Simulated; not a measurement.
# Ba3Al: the cost of one run

Program: an electronic-structure code. Level of theory: DFT PBE, scalar-relativistic, plane waves, PAW. These are calculated values, not measurements.

1 further run of the same task is left out (set aside as unsound or not needed).

### Step 1. The structure to begin with

Symmetry: P6_3/mmc, No. 194, hexagonal system. The conventional cell has a = 5.219 Å, b = 5.219 Å, c = 4.243 Å, α = 90.00°, β = 90.00°, γ = 120.00°. Around Al (site symmetry -6m2) lie 12 Cu at 2.61 Å. Around Cu (site symmetry mm2) lie 8 Cu at 2.60 to 2.62 Å and 4 Al at 2.61 Å.

Coordinates:

```cif
data_structure
_symmetry_space_group_name_H-M 'P 1'
_symmetry_Int_Tables_number 1
_cell_length_a 5.2188
_cell_length_b 5.2188
_cell_length_c 4.2426
_cell_angle_alpha 90.000
_cell_angle_beta 90.000
_cell_angle_gamma 120.000
_cell_volume 100.07
loop_
_atom_site_label
_atom_site_type_symbol
_atom_site_fract_x
_atom_site_fract_y
_atom_site_fract_z
_atom_site_occupancy
Al1 Al 0.66667 0.33333 0.25000 1
Al2 Al 0.33333 0.66667 0.75000 1
Cu1 Cu 0.33151 0.16575 0.75000 1
Cu2 Cu 0.83425 0.16575 0.75000 1
Cu3 Cu 0.83425 0.66849 0.75000 1
Cu4 Cu 0.66849 0.83425 0.25000 1
Cu5 Cu 0.16575 0.83425 0.25000 1
Cu6 Cu 0.16575 0.33151 0.25000 1
```

It goes back to an entry of the Materials Project, which need not be the stable form.

It is the result of an earlier relaxation at this level (volume 12.51 Å³/atom; gap on the mesh: none (metal)).

### Step 2. Cu → Ba: the starting cell

Ba3Al starts from the relaxed positions of AlCu3, with all lengths scaled by 1.312, a guess from tabulated radii.

### Step 3. A first look at the start (Ba3Al)

Contents of input.yaml:

```yaml
crystal:
  lattice:
    - [6.8447730544, 0.0, 0.0]
    - [-3.4223865272, 5.9277473482, 0.0]
    - [0.0, 0.0, 5.5644092004]
  atoms:
    - { symbol: Al, position: [0.6666666667, 0.3333333333, 0.25] }
    - { symbol: Al, position: [0.3333333333, 0.6666666667, 0.75] }
    - { symbol: Ba, position: [0.3315080984, 0.1657540492, 0.75] }
    - { symbol: Ba, position: [0.8342459508, 0.1657540492, 0.75] }
    - { symbol: Ba, position: [0.8342459508, 0.6684919016, 0.75] }
    - { symbol: Ba, position: [0.6684919016, 0.8342459508, 0.25] }
    - { symbol: Ba, position: [0.1657540492, 0.8342459508, 0.25] }
    - { symbol: Ba, position: [0.1657540492, 0.3315080984, 0.25] }
basis:
  ecutwfc: 420
kpoints:
  mp_grid: { grid: [3, 3, 4] }
hamiltonian:
  xc: pbe
scf:
  occupations: { method: gaussian, width: 0.1 }
output:
  forces: true
  stress: true
  eigenvalues: true
```

The run is started by

```
$ dft run input.yaml --threads 2 --pin off --max-ram 5120MiB --backend cpu --events-out ev --progress --plain --runs-dir out
```

Q: Estimate wall time and peak memory on 2 threads of AMD EPYC 7R43 (Zen 3), shared host.

About 4.8 s, with a peak of 0.55 GiB.
